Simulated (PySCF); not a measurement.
# C₂H₈BO₂P: a tour of settings

Aim: see how C₂H₈BO₂P (`COB(P)OC`) answers to the choice of functional, basis, grid and SCF options.

Programs: PySCF 2.14.0, with density-fitted response routines of our own. Each step states its level of theory. These are calculated values for one molecule in the gas phase, unless marked as measured. Atoms are numbered from 0 throughout.

### 1 The starting structure

14 atoms, charge 0, multiplicity 1; geometry from: GFN2-xTB.

Bonds of the start (Å): C0–O1 1.42, O1–B2 1.34, B2–P3 1.94, B2–O4 1.35, O4–C5 1.41, C0–H6 1.09, C0–H7 1.09, C0–H8 1.09, P3–H9 1.38, P3–H10 1.38, C5–H11 1.09, C5–H12 1.10, C5–H13 1.09.

### 2 NMR shieldings: PBE0/pcSseg-1

Job settings and geometry (Å):

```
{"job": {"kind": "nmr", "xc": "PBE0", "basis": "pcSseg-1"}, "charge": 0, "multiplicity": 1}
C      2.337025    -0.359001     0.325331
O      1.352827     0.655010     0.250004
B      0.031700     0.420152     0.197212
P     -1.037970     2.023804    -0.008828
O     -0.453258    -0.838040     0.234012
C     -1.819241    -1.158404     0.157654
H      2.802111    -0.473026    -0.655892
H      1.896354    -1.307513     0.632417
H      3.088796    -0.041581     1.049187
H     -1.635690     1.960503     1.238484
H     -0.044616     2.873962     0.424960
H     -1.943345    -1.951316    -0.582434
H     -2.416008    -0.287609    -0.136787
H     -2.159362    -1.517415     1.132537
```

With the program's defaults for keys left out, this is: GIAO PBE0/pcSseg-1 NMR shielding, non-relativistic, gas phase.

Started as:

```
$ OMP_NUM_THREADS=1 python probes_run.py task.json out
```

This one command runs all jobs of the session in turn.

Standard output:

```text
coarse grid: 12016 points
cycle   1  E = -597.1354265242  dE =  6.702e-01  |g| = 7.299e-01  |ddm| = 3.101e+00
cycle   2  E = -597.0258662265  dE =  1.096e-01  |g| = 1.075e+00  |ddm| = 1.311e+00
cycle   3  E = -597.2309477111  dE = -2.051e-01  |g| = 6.184e-02  |ddm| = 8.357e-01
cycle   4  E = -597.2316842157  dE = -7.365e-04  |g| = 2.204e-02  |ddm| = 7.533e-02
cycle   5  E = -597.2317791272  dE = -9.491e-05  |g| = 9.109e-03  |ddm| = 2.702e-02
cycle   6  E = -597.2317918514  dE = -1.272e-05  |g| = 3.572e-03  |ddm| = 8.120e-03
cycle   7  E = -597.2317940971  dE = -2.246e-06  |g| = 3.004e-04  |ddm| = 2.631e-03
final grid: 110944 points
cycle   8  E = -597.2872743250  dE = -2.597e-05  |g| = 1.187e-02  |ddm| = 2.219e-02
cycle   9  E = -597.2872539731  dE =  2.035e-05  |g| = 1.628e-02  |ddm| = 1.472e-02
cycle  10  E = -597.2872998345  dE = -4.586e-05  |g| = 1.261e-03  |ddm| = 8.727e-03
cycle  11  E = -597.2873002080  dE = -3.735e-07  |g| = 8.622e-05  |ddm| = 1.235e-03
cycle  12  E = -597.2873002096  dE = -1.556e-09  |g| = 3.676e-05  |ddm| = 1.223e-04
cycle  13  E = -597.2873002098  dE = -2.804e-10  |g| = 1.328e-05  |ddm| = 3.867e-05
converged SCF energy = -597.2873002098

GIAO shielding tensors (ppm)
atom      isotropic    diamagn.    paramagn.     s11        s22        s33       span
  0 C      134.063     245.012    -110.949    102.034    116.377    183.777     81.743
  1 O      217.250     395.487    -178.237    103.502    227.818    320.430    216.928
  2 B       69.178     199.941    -130.764     57.226     67.854     82.452     25.226
  3 P      593.735     968.815    -375.080    517.710    619.487    644.008    126.298
  4 O      209.581     398.780    -189.199      7.451    282.510    338.781    331.330
  5 C      128.967     244.090    -115.124    102.076    103.439    181.384     79.308
  6 H       28.081      29.209      -1.128     23.903     25.775     34.566     10.664
  7 H       27.202      30.555      -3.353     22.372     26.958     32.275      9.903
  8 H       28.030      28.390      -0.359     23.746     26.058     34.286     10.540
  9 H       30.414      31.142      -0.728     25.609     28.228     37.406     11.797
 10 H       30.492      31.573      -1.081     25.057     28.234     38.184     13.127
 11 H       27.702      28.615      -0.914     23.649     25.509     33.946     10.297
 12 H       27.886      29.706      -1.820     23.245     28.597     31.815      8.571
 13 H       27.801      28.633      -0.832     24.117     25.394     33.891      9.774
```

Run time: 14 s. Hardware: 1 thread of Arm Neoverse V1, shared host; peak memory 0.7 GiB.

Shifts follow as δ = σ(reference) − σ, with reference shieldings (ppm) from runs at the same level and on the same kind of geometry: ¹H TMS 31.72, ¹³C TMS 186.9, ¹⁷O H2O 336.1, ³¹P H3PO4 318.4, ¹¹B BF3·OEt2 100.1. The references are single molecules in the gas phase, so shifts against H2O, NH3, PH3, H3PO4 or CFCl3 are not on the usual liquid scales and can be off by tens of ppm. Atoms listed in one row are averaged.

```
                    atoms                              environment  σ (ppm)  δ (ppm)  δ scaled to CDCl3
                   C0, C5                methyl carbon bonded to O    131.5     55.4               52.2
H6, H7, H8, H11, H12, H13  hydrogen on a methyl carbon bonded to O    27.78     3.93               3.81
                  H9, H10     hydrogen on a phosphorus bonded to B    30.45     1.26                  –
                   O1, O4                    oxygen bonded to C, B    213.4    122.7                  –
                       B2                   boron bonded to 2 O, P     69.2     30.9                  –
                       P3              phosphorus bonded to B, 2 H    593.7   -275.4                  –
```

The scaled column applies a straight-line fit of computed shieldings to shifts measured in CDCl3 (root-mean-square error 0.16 ppm for H, 1.9 ppm for C).

The run also stored atomic charges by several schemes (e):

```
 atoms  Mulliken    IAO  Hirshfeld  ESP fit
C0, C5     -0.02  -0.20      -0.03    -0.15
O1, O4     -0.50  -0.40      -0.18    -0.35
    B2      0.45   0.32       0.19     0.61
    P3     -0.21  -0.01      -0.04    -0.45
```

Mayer bond orders: C0–O1 0.87, O1–B2 1.22, B2–P3 1.01, B2–O4 1.16, O4–C5 0.89.

### 3 Ultraviolet spectrum: PBE0/def2-SVPD

Same as in step 2 but for these lines:

```diff
@@ -1,2 +1,2 @@
-{"job": {"kind": "nmr", "xc": "PBE0", "basis": "pcSseg-1"}, "charge": 0, "multiplicity": 1}
+{"job": {"kind": "uv", "xc": "PBE0", "basis": "def2-SVPD", "nstates": 6, "ntriplets": 2}, "charge": 0, "multiplicity": 1}
 C      2.337025    -0.359001     0.325331
```

With the program's defaults for keys left out, this is: TDDFT PBE0/def2-SVPD, vertical, gas phase, core orbitals frozen in the response.

Standard output:

```text
coarse grid: 12016 points
cycle   1  E = -596.8753873217  dE =  6.249e-01  |g| = 6.920e-01  |ddm| = 5.421e+00
cycle   2  E = -596.7558516670  dE =  1.195e-01  |g| = 1.057e+00  |ddm| = 1.795e+00
cycle   3  E = -596.9673188356  dE = -2.115e-01  |g| = 5.791e-02  |ddm| = 9.693e-01
cycle   4  E = -596.9679991771  dE = -6.803e-04  |g| = 1.992e-02  |ddm| = 1.335e-01
cycle   5  E = -596.9680868233  dE = -8.765e-05  |g| = 9.299e-03  |ddm| = 5.165e-02
cycle   6  E = -596.9681026504  dE = -1.583e-05  |g| = 2.727e-03  |ddm| = 1.084e-02
cycle   7  E = -596.9681041687  dE = -1.518e-06  |g| = 3.518e-04  |ddm| = 4.208e-03
final grid: 110944 points
cycle   8  E = -597.0530138571  dE = -2.973e-05  |g| = 1.088e-02  |ddm| = 1.086e-01
cycle   9  E = -597.0529956431  dE =  1.821e-05  |g| = 1.493e-02  |ddm| = 2.691e-02
cycle  10  E = -597.0530370883  dE = -4.145e-05  |g| = 1.261e-03  |ddm| = 1.444e-02
cycle  11  E = -597.0530374867  dE = -3.983e-07  |g| = 1.082e-04  |ddm| = 1.995e-03
cycle  12  E = -597.0530374894  dE = -2.744e-09  |g| = 3.564e-05  |ddm| = 2.878e-04
cycle  13  E = -597.0530374898  dE = -3.272e-10  |g| = 1.161e-05  |ddm| = 9.273e-05
converged SCF energy = -597.0530374898

Static polarisability (au): isotropic 74.247, principal 59.996 77.669 85.076

Singlet excitations
state   eV       nm        f      main configurations
  1   6.2112    199.6   0.02461   H->L 0.77, H->L+1 0.19
  2   6.4225    193.0   0.04540   H->L+1 0.71, H->L 0.20
  3   7.0665    175.5   0.12473   H->L+2 0.61, H->L+3 0.24
  4   7.3251    169.3   0.02038   H->L+3 0.64, H->L+2 0.29
  5   7.5631    163.9   0.00577   H-1->L 0.86, H->L+4 0.10
  6   7.6060    163.0   0.01387   H->L+4 0.77, H-1->L 0.10

Triplet excitations (Tamm-Dancoff, eV): 5.4589 5.7613
```

Wall time 22 s (1 thread of Arm Neoverse V1, shared host); peak memory 0.77 GiB.

The orbitals next to the gap, with their largest atomic shares:

```
orbital     eV                      atoms
 HOMO−3  -9.49  O1 44 %, C0 14 %, O4 10 %
 HOMO−2  -8.89  O4 27 %, P3 25 %, B2 12 %
 HOMO−1  -8.44   O1 36 %, O4 26 %, C0 8 %
   HOMO  -7.05   P3 62 %, B2 12 %, H9 7 %
   LUMO   0.27   B2 42 %, P3 11 %, C5 8 %
 LUMO+1   0.65  P3 26 %, B2 22 %, O1 14 %
 LUMO+2   1.06  P3 19 %, C5 15 %, B2 12 %
```

With each of the 6 states as a Gaussian band of 0.4 eV half-width at 1/e, the curve within the window shown has maxima at 175 nm (ε 5,900) L/(mol cm). Beyond the last state computed it falls off for lack of states. The curve at chosen wavelengths:

(nm, ε (L/mol/cm)): (157, 594), (160, 1182), (162, 1729), (165, 2796), (167, 3637), (170, 4887), (172, 5524), (175, 5903), (177, 5728), (180, 5008), (183, 4136), (185, 3663), (188, 3229), (190, 3093), (193, 2983), (195, 2894), (198, 2653), (201, 2272), (203, 1965), (206, 1487), (208, 1186), (211, 799), (213, 592), (216, 360), (218, 250), (221, 139)

Ground-state properties from the same run:

```
           property  computed
  dipole moment (D)      1.95
polarisability (Å³)     11.00
 HOMO–LUMO gap (eV)      7.33
      −ε(HOMO) (eV)      7.05
```

### 4 Nuclear shieldings: mPW1PW91/pcseg-1

Same as in step 3 but for these lines:

```diff
@@ -1,2 +1,2 @@
-{"job": {"kind": "uv", "xc": "PBE0", "basis": "def2-SVPD", "nstates": 6, "ntriplets": 2}, "charge": 0, "multiplicity": 1}
+{"job": {"kind": "nmr", "xc": "mPW1PW91", "basis": "pcseg-1", "pop": false}, "charge": 0, "multiplicity": 1}
 C      2.337025    -0.359001     0.325331
```

Method: GIAO mPW1PW91/pcseg-1 NMR shielding, non-relativistic, gas phase.

Standard output:

```text
coarse grid: 12016 points
cycle   1  E = -597.4963542126  dE =  6.639e-01  |g| = 6.630e-01  |ddm| = 3.512e+00
cycle   2  E = -597.4027538694  dE =  9.360e-02  |g| = 9.792e-01  |ddm| = 1.330e+00
cycle   3  E = -597.5803813439  dE = -1.776e-01  |g| = 5.340e-02  |ddm| = 8.148e-01
cycle   4  E = -597.5809704277  dE = -5.891e-04  |g| = 1.862e-02  |ddm| = 7.970e-02
cycle   5  E = -597.5810494641  dE = -7.904e-05  |g| = 8.970e-03  |ddm| = 2.861e-02
cycle   6  E = -597.5810636253  dE = -1.416e-05  |g| = 2.510e-03  |ddm| = 8.149e-03
cycle   7  E = -597.5810649970  dE = -1.372e-06  |g| = 2.362e-04  |ddm| = 2.646e-03
final grid: 110944 points
cycle   8  E = -597.6374158789  dE = -2.160e-05  |g| = 7.704e-03  |ddm| = 2.087e-02
cycle   9  E = -597.6374076254  dE =  8.253e-06  |g| = 1.038e-02  |ddm| = 1.198e-02
cycle  10  E = -597.6374279717  dE = -2.035e-05  |g| = 8.903e-04  |ddm| = 6.726e-03
cycle  11  E = -597.6374281704  dE = -1.987e-07  |g| = 9.298e-05  |ddm| = 1.050e-03
cycle  12  E = -597.6374281722  dE = -1.856e-09  |g| = 2.952e-05  |ddm| = 1.208e-04
cycle  13  E = -597.6374281725  dE = -2.067e-10  |g| = 7.965e-06  |ddm| = 3.880e-05
converged SCF energy = -597.6374281725

GIAO shielding tensors (ppm)
atom      isotropic    diamagn.    paramagn.     s11        s22        s33       span
  0 C      143.560     244.345    -100.785    112.097    126.113    192.470     80.373
  1 O      225.923     394.476    -168.553    117.573    235.006    325.190    207.617
  2 B       76.321     203.080    -126.759     61.689     78.087     89.186     27.497
  3 P      594.000     969.589    -375.588    514.693    610.282    657.025    142.331
  4 O      218.572     397.922    -179.349     28.971    284.867    341.880    312.909
  5 C      138.352     243.086    -104.734    111.258    113.471    190.327     79.069
  6 H       28.238      29.148      -0.910     24.111     25.925     34.679     10.567
  7 H       27.372      30.552      -3.180     22.487     27.142     32.488     10.001
  8 H       28.198      28.331      -0.133     23.937     26.254     34.403     10.466
  9 H       30.554      31.236      -0.682     25.740     28.366     37.556     11.816
 10 H       30.613      31.684      -1.071     25.170     28.470     38.198     13.029
 11 H       27.833      28.486      -0.652     23.761     25.680     34.060     10.299
 12 H       28.000      29.615      -1.615     23.332     28.626     32.043      8.711
 13 H       27.946      28.507      -0.561     24.250     25.544     34.046      9.795
```

It took 9.7 s on 1 thread of Arm Neoverse V1, shared host; peak memory 0.63 GiB.

In short: σ C0 141.0, O1 222.2, B2 76.3, P3 594.0, H6 27.93, H9 30.58 ppm (means over like atoms).

(Part 1 of 2 ends here.)
